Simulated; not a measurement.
# GePd5: a trial structure relaxed

Where does GePd5 go from the start given, CaCu5 type (P6/mmm, No. 191)?

Computed with an electronic-structure code (DFT PBE, scalar-relativistic, plane waves, PAW, unless a step's input says otherwise).

1 further run of the same task is left out (it didn't finish).

### 1 The system as given

It takes space group P6/mmm (No. 191, hexagonal). Conventional cell: a = 5.117 Å, b = 5.117 Å, c = 4.110 Å, α = 90.00°, β = 90.00°, γ = 120.00°. Ge (site symmetry 6/mmm) has 18 Pd at 2.95 to 3.28 Å as nearest neighbours. Pd (site symmetry -6m2) has 6 Pd at 2.53 Å as nearest neighbours. Pd (site symmetry mmm) has 8 Pd at 2.53 to 2.56 Å as nearest neighbours.

Structure file:

```cif
data_structure
_symmetry_space_group_name_H-M 'P 1'
_symmetry_Int_Tables_number 1
_cell_length_a 5.1173
_cell_length_b 5.1173
_cell_length_c 4.1100
_cell_angle_alpha 90.000
_cell_angle_beta 90.000
_cell_angle_gamma 120.000
_cell_volume 93.21
loop_
_atom_site_label
_atom_site_type_symbol
_atom_site_fract_x
_atom_site_fract_y
_atom_site_fract_z
_atom_site_occupancy
Ge1 Ge 0.00000 0.00000 0.00000 1
Pd1 Pd 0.33333 0.66667 0.00000 1
Pd2 Pd 0.66667 0.33333 0.00000 1
Pd3 Pd 0.50000 0.00000 0.50000 1
Pd4 Pd 0.50000 0.50000 0.50000 1
Pd5 Pd 0.00000 0.50000 0.50000 1
```

### 2 Quick check of gap, pressure and forces

input.yaml reads:

```yaml
crystal:
  lattice:
    - [5.1173335202, 0.0, 0.0]
    - [-2.5586667601, 4.4317408281, 0.0]
    - [0.0, 0.0, 4.1099844021]
  atoms:
    - { symbol: Ge, position: [0.0, 0.0, 0.0] }
    - { symbol: Pd, position: [0.3333333333, 0.6666666667, 0.0] }
    - { symbol: Pd, position: [0.6666666667, 0.3333333333, 0.0] }
    - { symbol: Pd, position: [0.5, 0.0, 0.5] }
    - { symbol: Pd, position: [0.5, 0.5, 0.5] }
    - { symbol: Pd, position: [0.0, 0.5, 0.5] }
basis:
  ecutwfc: 420
kpoints:
  mp_grid: { grid: [6, 6, 4] }
hamiltonian:
  xc: pbe
scf:
  occupations: { method: gaussian, width: 0.1 }
  lower_state_search: "off"
output:
  forces: true
  stress: true
  eigenvalues: true
```

Started as:

```
dft run input.yaml --threads 1 --pin off --max-ram 2560MiB --backend cpu --events-out ev --progress --plain --runs-dir out
```

What it wrote, shortened:

```text
Warning: RAYON_NUM_THREADS=1 ignored (pool sized by the plan → 1); use --threads N
[...]
Pseudopotentials: kind: paw
Pseudopotential: Ge, paw, valence charge 14, recommended cutoff 420 eV (normal), Ge.paw
Pseudopotential: Pd, paw, valence charge 18, recommended cutoff 420 eV (normal), Pd.paw
Functional definition: PBE
[...]
Crystal: 6 atoms, lattice volume = 93.209 Å³
Basis set: ecut = 420 eV, 1819 PW (Γ), exchange–correlation on 72×72×60 points (8 copies of the dense FFT grid, shifted against one another)
Bands: 63, of which v1, the nominal top of the filled ones, is band 52 counted from 1 (51 counted from 0)
Symmetry: 24 space group operations
Space group: P6/mmm (ITA 191), of the structure as read, at distance tolerance 4.5e-5 Å
k-points: 21 of 144
[...]
SCF iter   1: F=—  HF=-39156.984542 eV  |F-HF|=—  |Δ(HF+E_count)|=         —  Δρ=7.44e-3  dr2=3.99e-2  ethr=1.77e-3  ⟨swp⟩=5.6  Hψ=4771  notcnv=0  defer=18
[...]
SCF iter   8: F=-39156.977110 eV  HF=-39156.977110 eV  |F-HF|=1.92e-8  |Δ(HF+E_count)|=   8.59e-8  Δρ=7.04e-6  dr2=5.70e-8  ethr=9.62e-11  ⟨swp⟩=7.9  Hψ=5537  notcnv=0
[...]
SCF converged after 8 iterations
Free energy (F): -39156.977110 eV
[...]
E sigma→0 (E₀):  -39156.956920 eV
Entropy (-TS):   -0.040379 eV (-6.730 meV/atom)
Fermi energy:    18.227031 eV
[...]
--- Forces (eV/Å), atoms counted from 1 ---
  atom   1  Ge     0.00000000     0.00000000     0.00000000
  atom   2  Pd    -0.00000000    -0.00000000     0.00000000
  atom   3  Pd     0.00000000     0.00000000    -0.00000000
  atom   4  Pd    -0.00000000     0.00000000    -0.00000000
  atom   5  Pd    -0.00000000    -0.00000000    -0.00000000
  atom   6  Pd    -0.00000000     0.00000000     0.00000000
[...]
--- Stress (GPa, compression-positive) ---
       16.555731       0.000000       0.000000
       -0.000000      16.555731       0.000000
        0.000000       0.000000      42.052612
  P = ⅓ Tr σ = 25.0547 GPa (250.547 kbar)
--- Band table (eV; the first three rows and the last of 21) ---
[...]
```

It took 3.2 s on 1 thread of Intel Xeon 6975P-C (Granite Rapids), shared host; peak memory 0.43 GiB.

From the probe: pressure 25.1 GPa, largest force 0.00 eV/Å, gap on this mesh none (metal). Stress or forces are large, so a loose relaxation on a coarse mesh comes first.

### 3 Coarse relaxation

input.yaml: that of step 2 with these lines changed.

```diff
@@ -25 +25,6 @@
   eigenvalues: true
+relax:
+  adjacent_minimum: "off"
+  f_tol: 0.04
+  max_steps: 70
+  cell: { stress_tol: 0.4 }
```

Started as:

```
dft run input.yaml --threads 1 --pin off --max-ram 2560MiB --backend cpu --events-out ev --progress --plain --runs-dir out
```

What it wrote:

```text
Warning: RAYON_NUM_THREADS=1 ignored (pool sized by the plan → 1); use --threads N
Engine: dft, x86_64-unknown-linux-gnu
[... 4 set-up lines as earlier in the session ...]
  parameter kappa = 0.804
  parameter beta = 0.06672455060314922
  exchange = pbe_x(kappa = kappa, mu = beta*pi^2/3)
  correlation = pbe_c(beta = beta)
Crystal: 6 atoms, lattice volume = 93.209 Å³
Basis set: ecut = 420 eV, 1819 PW (Γ), exchange–correlation on 72×72×60 points (8 copies of the dense FFT grid, shifted against one another)
Bands: 63, of which v1, the nominal top of the filled ones, is band 52 counted from 1 (51 counted from 0)
[... 2 set-up lines as earlier in the session ...]
k-points: 21 of 144
Non-local potential: Ge, projectors of the file, l = 0: 2, l = 1: 2, l = 2: 3, l = 3: 1
Non-local potential: Pd, projectors of the file, l = 0: 2, l = 1: 2, l = 2: 2, l = 3: 1
PAW form: soft (Blöchl's): semilocal exchange-correlation on the pseudo side does not see the compensation charge
PAW one-centre angular grid: Ge, 590 points (default); XC on 64 Gauss nodes
PAW one-centre angular grid: Pd, 590 points (default); XC on 64 Gauss nodes
Initial density: superposition of atomic densities (neutral atoms: chi_scale 0, normalization atom), corrected by the library's trained network
Initial wavefunctions: pseudopotential atomic-orbital guess
Functional: x = pbe(κ = 0.804, μ = 0.2195149727645171), c = pbe(β = 0.06672455060314922)
SCF iter   1: F=—  HF=-39156.984542 eV  |F-HF|=—  |Δ(HF+E_count)|=         —  Δρ=7.44e-3  dr2=3.99e-2  ethr=1.77e-3  ⟨swp⟩=5.6  Hψ=4771  notcnv=0  defer=18
preconditioner: auto → Kerker (q_TF=auto, 2.779 Å⁻¹)  [metal: Δε(μ)=0.025 eV  Ē_g=11.830 eV  σ=0.100 eV  W_gap=0.14  n_scr=26 (ndim 8)  ℏωp=30.8 eV  f_vac=0.005  D(μ)=7.63/eV (n_scr^D=82)]
SCF iter   2: F=—  HF=-39156.979982 eV  |F-HF|=—  |Δ(HF+E_count)|=   4.56e-3  Δρ=3.62e-3  dr2=1.36e-2  ethr=3.84e-5  ⟨swp⟩=1.2  Hψ=1537  notcnv=0  defer=23
SCF iter   3: F=—  HF=-39156.977538 eV  |F-HF|=—  |Δ(HF+E_count)|=   2.44e-3  Δρ=8.14e-4  dr2=1.86e-3  ethr=1.31e-5  ⟨swp⟩=1.2  Hψ=1277  notcnv=0  defer=23
SCF iter   4: F=—  HF=-39156.977123 eV  |F-HF|=—  |Δ(HF+E_count)|=   4.15e-4  Δρ=3.08e-4  dr2=1.71e-4  ethr=1.78e-6  ⟨swp⟩=1.7  Hψ=1437  notcnv=0  defer=23
SCF iter   5: F=—  HF=-39156.977098 eV  |F-HF|=—  |Δ(HF+E_count)|=   2.55e-5  Δρ=1.45e-4  dr2=2.60e-5  ethr=1.64e-7  ⟨swp⟩=2.0  Hψ=1854  notcnv=0  defer=23
SCF iter   6: F=—  HF=-39156.977112 eV  |F-HF|=—  |Δ(HF+E_count)|=   1.43e-5  Δρ=6.31e-5  dr2=4.14e-6  ethr=2.50e-8  ⟨swp⟩=2.0  Hψ=1862  notcnv=0  defer=23
SCF iter   7: F=—  HF=-39156.977110 eV  |F-HF|=—  |Δ(HF+E_count)|=   2.01e-6  Δρ=3.00e-5  dr2=9.28e-7  ethr=3.98e-9  ⟨swp⟩=2.0  Hψ=1890  notcnv=0  defer=23
SCF iter   8: F=-39156.977110 eV  HF=-39156.977110 eV  |F-HF|=1.92e-8  |Δ(HF+E_count)|=   8.57e-8  Δρ=7.04e-6  dr2=5.70e-8  ethr=9.62e-11  ⟨swp⟩=7.8  Hψ=5543  notcnv=0
SCF 1 converged in 8 iterations: F = -39156.977110 eV  dr2 = 5.70e-8
relax step   1: F+E_penalty+E_count = -39156.97711007 eV  Δ(F+E_penalty+E_count) = +0.000e0 eV  max|allowed force component| = 1.927e-17 eV/Å  Δτ_max = 0.0000 Å  P = +25.055 GPa  Ω = 93.209 Å³  (8 SCF iters, dr2 threshold 1.00e-7 eV, accepted)
Crystal: 6 atoms, lattice volume = 101.244 Å³
Basis set: ecut = 420 eV, 1989 PW (Γ), exchange–correlation on 72×72×60 points (8 copies of the dense FFT grid, shifted against one another)
Initial density: handed on by an earlier stage of this run
Initial wavefunctions: those handed on with the density
iter 1 solved again at ethr=2.15e-4 eV; its pass at ethr=3.10e-3 eV (dr2=2.24e-1 eV) is discarded
SCF iter   1: F=—  HF=-39158.014933 eV  |F-HF|=—  |Δ(HF+E_count)|=         —  Δρ=1.02e-2  dr2=2.23e-1  ethr=2.15e-4  ⟨swp⟩=1.4  Hψ=5502  notcnv=0
preconditioner: auto → LDOS  [metal: Δε(μ)=0.023 eV  Ē_g=11.279 eV  σ=0.100 eV  W_gap=0.13  n_scr=26 (ndim 8)  ℏωp=29.5 eV  f_vac=0.012  D(μ)=7.35/eV (n_scr^D=70)  β→1.0]
SCF iter   2: F=—  HF=-39157.980712 eV  |F-HF|=—  |Δ(HF+E_count)|=   3.42e-2  Δρ=4.40e-3  dr2=1.34e-2  ethr=2.14e-4  ⟨swp⟩=2.1  Hψ=1847  notcnv=0
SCF iter   3: F=—  HF=-39157.979777 eV  |F-HF|=—  |Δ(HF+E_count)|=   9.35e-4  Δρ=3.06e-3  dr2=9.50e-3  ethr=1.29e-5  ⟨swp⟩=2.3  Hψ=2439  notcnv=0
SCF iter   4: F=—  HF=-39157.978007 eV  |F-HF|=—  |Δ(HF+E_count)|=   1.77e-3  Δρ=9.16e-4  dr2=1.04e-3  ethr=9.13e-6  ⟨swp⟩=2.6  Hψ=2028  notcnv=0
SCF iter   5: F=—  HF=-39157.977833 eV  |F-HF|=—  |Δ(HF+E_count)|=   1.73e-4  Δρ=2.39e-4  dr2=7.12e-5  ethr=1.00e-6  ⟨swp⟩=1.6  Hψ=1521  notcnv=0
SCF iter   6: F=—  HF=-39157.977821 eV  |F-HF|=—  |Δ(HF+E_count)|=   1.24e-5  Δρ=6.54e-5  dr2=7.49e-6  ethr=6.84e-8  ⟨swp⟩=2.1  Hψ=1566  notcnv=0
SCF iter   7: F=—  HF=-39157.977819 eV  |F-HF|=—  |Δ(HF+E_count)|=   1.46e-6  Δρ=2.45e-5  dr2=9.14e-7  ethr=7.20e-9  ⟨swp⟩=2.0  Hψ=1900  notcnv=0
SCF iter   8: F=-39157.977819 eV  HF=-39157.977819 eV  |F-HF|=6.67e-8  |Δ(HF+E_count)|=   3.80e-8  Δρ=6.89e-6  dr2=7.69e-8  ethr=5.77e-10  ⟨swp⟩=6.4  Hψ=4201  notcnv=0
SCF 2 converged in 8 iterations: F = -39157.977819 eV  dr2 = 7.69e-8
relax step   2: F+E_penalty+E_count = -39157.97781934 eV  Δ(F+E_penalty+E_count) = -1.001e0 eV  max|allowed force component| = 9.059e-18 eV/Å  Δτ_max = 0.0000 Å  P = +7.190 GPa  Ω = 101.244 Å³  energy of the carried Pulay correction = -4.103e-3 eV  (8 SCF iters, dr2 threshold 6.00e-7 eV, accepted)
Crystal: 6 atoms, lattice volume = 104.396 Å³
Basis set: ecut = 420 eV, 2049 PW (Γ), exchange–correlation on 72×72×60 points (8 copies of the dense FFT grid, shifted against one another)
iter 1 solved again at ethr=4.57e-5 eV; its pass at ethr=3.10e-3 eV (dr2=4.76e-2 eV) is discarded
SCF iter   1: F=—  HF=-39158.220391 eV  |F-HF|=—  |Δ(HF+E_count)|=         —  Δρ=6.32e-3  dr2=4.61e-2  ethr=4.57e-5  ⟨swp⟩=1.0  Hψ=5707  notcnv=0
preconditioner: auto → LDOS  [metal: Δε(μ)=0.022 eV  Ē_g=11.060 eV  σ=0.100 eV  W_gap=0.12  n_scr=26 (ndim 8)  ℏωp=29.1 eV  f_vac=0.015  D(μ)=7.78/eV (n_scr^D=70)  β→1.0]
SCF iter   2: F=—  HF=-39158.214555 eV  |F-HF|=—  |Δ(HF+E_count)|=   5.84e-3  Δρ=3.25e-3  dr2=7.57e-3  ethr=4.43e-5  ⟨swp⟩=2.1  Hψ=1865  notcnv=0
SCF iter   3: F=—  HF=-39158.213095 eV  |F-HF|=—  |Δ(HF+E_count)|=   1.46e-3  Δρ=1.26e-3  dr2=1.95e-3  ethr=7.27e-6  ⟨swp⟩=2.5  Hψ=2364  notcnv=0
SCF iter   4: F=—  HF=-39158.212787 eV  |F-HF|=—  |Δ(HF+E_count)|=   3.08e-4  Δρ=3.78e-4  dr2=2.05e-4  ethr=1.87e-6  ⟨swp⟩=2.7  Hψ=2013  notcnv=0
SCF iter   5: F=—  HF=-39158.212666 eV  |F-HF|=—  |Δ(HF+E_count)|=   1.21e-4  Δρ=1.42e-4  dr2=3.90e-5  ethr=1.97e-7  ⟨swp⟩=1.0  Hψ=1323  notcnv=0
SCF iter   6: F=—  HF=-39158.212663 eV  |F-HF|=—  |Δ(HF+E_count)|=   2.66e-6  Δρ=5.67e-5  dr2=3.89e-6  ethr=3.75e-8  ⟨swp⟩=2.0  Hψ=1428  notcnv=0
SCF iter   7: F=-39158.212662 eV  HF=-39158.212663 eV  |F-HF|=3.08e-7  |Δ(HF+E_count)|=   8.14e-7  Δρ=1.57e-5  dr2=3.45e-7  ethr=5.77e-10  ⟨swp⟩=5.8  Hψ=5154  notcnv=0
SCF 3 converged in 7 iterations: F = -39158.212662 eV  dr2 = 3.45e-7
relax step   3: F+E_penalty+E_count = -39158.21266235 eV  Δ(F+E_penalty+E_count) = -2.348e-1 eV  max|allowed force component| = 6.312e-18 eV/Å  Δτ_max = 0.0000 Å  P = +1.557 GPa  Ω = 104.396 Å³  energy of the carried Pulay correction = -5.784e-3 eV  (7 SCF iters, dr2 threshold 6.00e-7 eV, accepted)
[... 12 lines left out ...]
relax step   4: F+E_penalty+E_count = -39158.27284466 eV  Δ(F+E_penalty+E_count) = -6.018e-2 eV  max|allowed force component| = 6.047e-18 eV/Å  Δτ_max = 0.0000 Å  P = -0.288 GPa  Ω = 105.301 Å³  energy of the carried Pulay correction = -6.440e-3 eV  (7 SCF iters, dr2 threshold 6.00e-7 eV, accepted)
[... 13 lines left out ...]
relax step   5: F+E_penalty+E_count = -39158.29079792 eV  Δ(F+E_penalty+E_count) = -1.795e-2 eV  max|allowed force component| = 5.493e-18 eV/Å  Δτ_max = 0.0000 Å  P = +0.085 GPa  Ω = 105.301 Å³  stress off target by 8.00e-1 GPa  SCF on the basis re-selected at this cell (its energy is not comparable with the rows above)  (8 SCF iters)
[... 11 lines left out ...]
relax step   6: F+E_penalty+E_count = -39158.29267794 eV  Δ(F+E_penalty+E_count) = -1.880e-3 eV  max|allowed force component| = 6.023e-18 eV/Å  Δτ_max = 0.0000 Å  P = +0.083 GPa  Ω = 105.280 Å³  energy of the carried Pulay correction = +1.655e-5 eV  (6 SCF iters, dr2 threshold 6.00e-7 eV, accepted)
iter 1 solved again at ethr=8.21e-9 eV; its pass at ethr=3.10e-3 eV (dr2=8.54e-6 eV) is discarded
SCF iter   1: F=—  HF=-39158.292405 eV  |F-HF|=—  |Δ(HF+E_count)|=         —  Δρ=1.75e-4  dr2=7.90e-7  ethr=8.21e-9  ⟨swp⟩=3.4  Hψ=8497  notcnv=0
preconditioner: auto → LDOS  [metal: Δε(μ)=0.017 eV  Ē_g=11.009 eV  σ=0.100 eV  W_gap=0.10  n_scr=28 (ndim 8)  ℏωp=29.0 eV  f_vac=0.016  D(μ)=7.26/eV (n_scr^D=70)  β→1.0]
SCF iter   2: F=—  HF=-39158.292638 eV  |F-HF|=—  |Δ(HF+E_count)|=   2.33e-4  Δρ=6.84e-6  dr2=3.95e-8  ethr=7.59e-10  ⟨swp⟩=2.0  Hψ=1804  notcnv=0
SCF iter   3: F=—  HF=-39158.292638 eV  |F-HF|=—  |Δ(HF+E_count)|=   5.52e-9  Δρ=5.58e-6  dr2=3.25e-8  ethr=3.69e-12  ⟨swp⟩=6.6  Hψ=5052  notcnv=0
SCF iter   4: F=—  HF=-39158.292638 eV  |F-HF|=—  |Δ(HF+E_count)|=   1.41e-8  Δρ=1.86e-6  dr2=5.09e-9  ethr=3.12e-11  ⟨swp⟩=2.0  Hψ=1653  notcnv=0
SCF iter   5: F=-39158.292638 eV  HF=-39158.292638 eV  |F-HF|=1.24e-9  |Δ(HF+E_count)|=  5.53e-10  Δρ=9.64e-7  dr2=1.37e-9  ethr=3.69e-12  ⟨swp⟩=3.3  Hψ=3552  notcnv=0
SCF 7 converged in 5 iterations: F = -39158.292638 eV  dr2 = 1.37e-9
relax step   7: F+E_penalty+E_count = -39158.29263825 eV  Δ(F+E_penalty+E_count) = +3.969e-5 eV  max|allowed force component| = 5.879e-18 eV/Å  Δτ_max = 0.0000 Å  P = +0.084 GPa  Ω = 105.280 Å³  stress off target by 1.08e-1 GPa  SCF on the basis re-selected at this cell (its energy is not comparable with the rows above)  (5 SCF iters)
basis re-selected at this cell: Δ(F+E_penalty+E_count) = +3.969e-5 eV, ΔP = +0.001 GPa vs the last step (what re-selecting the basis moved, of the pressure what is left beyond the Pulay correction that the steps carried, after the strain that the cell walked since its last selection, with what the two solves' SCF thresholds leave and, on support functions, any second-order correction that the steps lacked; it is no measure of the basis error at this ecutwfc). This SCF's stress stands 1.08e-1 GPa from its target on what of the cell is left free (relax.cell.stress_tol is 4.00e-1 GPa) and its largest allowed force component is 5.88e-18 eV/Å (relax.f_tol is 4.00e-2 eV/Å): within both
SCF converged after 5 iterations
Free energy (F): -39158.292638 eV
Harris-Foulkes:  -39158.292638 eV  (|F-HF|=1.24e-9)
Internal energy: -39158.256312 eV  (E = F + TS)
E sigma→0 (E₀):  -39158.274475 eV
Entropy (-TS):   -0.036326 eV (-6.054 meV/atom)
Fermi energy:    15.414726 eV
--- Per-component energies (eV) ---
  E_band       = -1131.558756
  E_kinetic    = 2678.544079
  E_local      = -13124.273101  (includes V_loc(G=0)·N_el)
  E_nonlocal   = 1500.928469
  E_hartree    = 5444.150662
  E_xc         = -916.794837
  E_vxc        = -1119.553003  (∫ρ·V_xc dr)
  E_paw        = -20768.690379  (= ΣΔE_a)
  E_vpaw       = -1955.505223  (= ΣTr[D̂ρ^β])
  E_aug_tail   = 0.001326  (compensation charges beyond the density's cutoff)
  E_ewald      = -13972.122531
  E_smearing   = -0.036326  (= −TS)
  E_closure    = 0.000000  (closes the sum)
  Σ components = -39158.292638   (vs F -39158.292638, Δ=0.00e0)
--- Forces (eV/Å), atoms counted from 1 ---
  atom   1  Ge     0.00000000     0.00000000     0.00000000
  atom   2  Pd     0.00000000    -0.00000000     0.00000000
  atom   3  Pd    -0.00000000     0.00000000    -0.00000000
  atom   4  Pd     0.00000000     0.00000000     0.00000000
  atom   5  Pd     0.00000000     0.00000000    -0.00000000
  atom   6  Pd    -0.00000000     0.00000000     0.00000000
  max |Σ_I F_I| component: 5.78e-19 eV/Å
--- Stress (GPa, compression-positive) ---
        0.107936      -0.000000       0.000000
       -0.000000       0.107936       0.000000
        0.000000       0.000000       0.035559
  P = ⅓ Tr σ = 0.0838 GPa (0.838 kbar)
--- Band table (eV; the first three rows and the last of 21) ---
  k-point 0: bands = ["-68.7352", "-68.6598", "-68.6598", "-68.6022", "-68.5963", "-34.9718", "-34.6086", "-34.5747", "-34.5747", "-34.4374", "-34.3280", "-34.3280", "-34.3170", "-34.3170", "-34.2659", "-34.2659", "-34.2377", "-34.2353", "-34.2353", "-34.1681", "-9.6060", "-9.5765", "-9.5765", "-9.5036", "-9.5036", "6.4091", "8.9975", "10.9593", "11.0848", "11.0848", "11.5198", "11.5198", "11.6062", "12.0161", "12.0161", "12.1765", "12.1765", "12.5773", "12.6317", "12.6317", "12.7755", "13.9605", "13.9605", "14.1233", "14.4056", "14.4056", "14.4112", "14.5512", "14.5512", "14.8053", "15.3527", "15.3527", "16.2687", "17.1632", "17.1632", "18.4125", "20.1666", "20.1666", "20.3190", "21.1392", "22.4579", "22.4579", "26.1746"]
  k-point 1: bands = ["-68.7332", "-68.6598", "-68.6598", "-68.6042", "-68.5963", "-34.9875", "-34.5718", "-34.5718", "-34.5563", "-34.4207", "-34.3888", "-34.3888", "-34.2916", "-34.2631", "-34.2631", "-34.2557", "-34.2557", "-34.2410", "-34.2410", "-34.1681", "-9.6056", "-9.5766", "-9.5766", "-9.5035", "-9.5035", "6.6543", "9.1889", "10.2667", "10.9964", "10.9964", "11.3007", "11.3007", "11.5691", "11.7860", "11.7860", "12.0817", "12.4364", "12.4364", "12.9598", "12.9598", "13.3905", "13.9510", "14.1467", "14.1467", "14.3989", "14.4857", "14.4857", "14.8155", "14.8155", "14.9985", "14.9985", "15.1976", "16.2688", "17.5783", "17.5783", "18.2526", "19.1405", "19.6812", "19.6812", "21.1265", "21.1265", "23.1495", "24.4802"]
  k-point 2: bands = ["-68.7312", "-68.6598", "-68.6598", "-68.6062", "-68.5963", "-35.0024", "-34.5689", "-34.5689", "-34.4506", "-34.4160", "-34.4160", "-34.4049", "-34.3990", "-34.2572", "-34.2572", "-34.2500", "-34.2500", "-34.2281", "-34.2281", "-34.1681", "-9.6053", "-9.5766", "-9.5766", "-9.5035", "-9.5035", "6.9519", "9.3930", "9.8492", "10.8487", "10.8487", "10.9834", "11.1500", "11.1500", "11.7234", "11.7234", "12.4728", "12.7450", "12.9809", "12.9809", "13.3233", "13.3233", "13.4391", "13.4391", "14.3867", "14.4981", "14.4981", "14.7098", "14.7098", "14.9112", "15.0219", "15.6984", "15.6984", "16.2689", "17.9506", "18.1903", "18.1903", "18.8491", "19.0211", "19.0211", "19.8623", "19.8623", "23.3706", "24.6010"]
  k-point 20: bands = ["-68.6956", "-68.6956", "-68.6599", "-68.6012", "-68.6012", "-34.7493", "-34.7493", "-34.4380", "-34.4193", "-34.4163", "-34.4163", "-34.4009", "-34.4009", "-34.3908", "-34.2646", "-34.2646", "-34.2458", "-34.2458", "-34.2433", "-34.2315", "-9.6049", "-9.5767", "-9.5767", "-9.5040", "-9.5040", "7.3295", "10.8356", "10.8356", "11.0634", "11.4153", "11.4153", "11.5434", "11.7896", "11.7896", "12.0758", "12.0758", "12.5477", "12.5477", "12.5853", "12.7014", "12.7014", "13.0029", "13.2794", "13.9218", "13.9638", "14.1737", "14.1737", "14.4239", "14.5466", "14.5466", "14.8666", "15.2667", "15.2667", "15.5168", "15.5168", "16.1241", "20.6295", "21.4044", "21.4044", "22.1253", "24.1410", "24.1410", "26.1296"]
--- Relaxed structure (5 steps of the walk, 5 accepted, 2 SCFs on fresh bases) ---
  F+E_penalty+E_count = -39158.29263825 eV   max|allowed force component| = 5.879e-18 eV/Å   (the final SCF, on the basis selected at the relaxed cell)
  cell:  # Å, volume = 105.2796 Å³
    - [5.120781658937425, 2.28237721901713e-33, -7.2456419651337455e-34]
    - [-2.5603908294687123, 4.43472700387323, 3.6228209825668727e-34]
    - [1.1638668983545427e-34, -4.655467593418169e-34, 4.635972768675125]
  atoms:
    - { symbol: Ge, position: [-1.2570282833577546e-34, 9.476179683617121e-35, -9.079083768161411e-35] }
    - { symbol: Pd, position: [0.3333333333333333, 0.6666666666666667, -8.786210098220719e-36] }
    - { symbol: Pd, position: [0.6666666666666667, 0.3333333333333333, -4.8812278323448604e-36] }
    - { symbol: Pd, position: [0.49999999999999994, 2.957533786606617e-35, 0.5] }
    - { symbol: Pd, position: [0.5, 0.5, 0.5] }
    - { symbol: Pd, position: [2.7755575615628914e-17, 0.5, 0.5] }
```

It took 31 s on 1 thread of Intel Xeon 6975P-C (Granite Rapids), shared host; peak memory 0.47 GiB.

The steps of the relaxation:

```
step  E - E(step 1) (eV/cell)  largest force component (eV/Å)  pressure (GPa)  volume (Å³)
   1                   0.0000                          0.0000           25.05        93.21
   2                  -1.0007                          0.0000            7.19       101.24
   3                  -1.2356                          0.0000            1.56       104.40
   4                  -1.2957                          0.0000           -0.29       105.30
   5                  -1.3137                          0.0000            0.08       105.30
   6                  -1.3156                          0.0000            0.08       105.28
   7                  -1.3155                          0.0000            0.08       105.28
```

Step 1 is the start. Steps 5, 7 each repeat the geometry before them on a plane-wave basis chosen anew, so the energy can jump there without any move.

|  | before | after | change |
| --- | --- | --- | --- |
| a (Å) | 5.117 | 5.121 | +0.1 % |
| b (Å) | 5.117 | 5.121 | +0.1 % |
| c (Å) | 4.110 | 4.636 | +12.8 % |
| volume (Å³/atom) | 15.53 | 17.55 | +12.9 % |
| shortest distance (Å) | 2.531 | 2.560 | +1.2 % |
| space group (0.01 Å) | P6/mmm | P6/mmm | same |

The run keeps the 24 symmetry operations of the start, so it could not have lowered the symmetry.

(Part 1 of 2 ends here.)
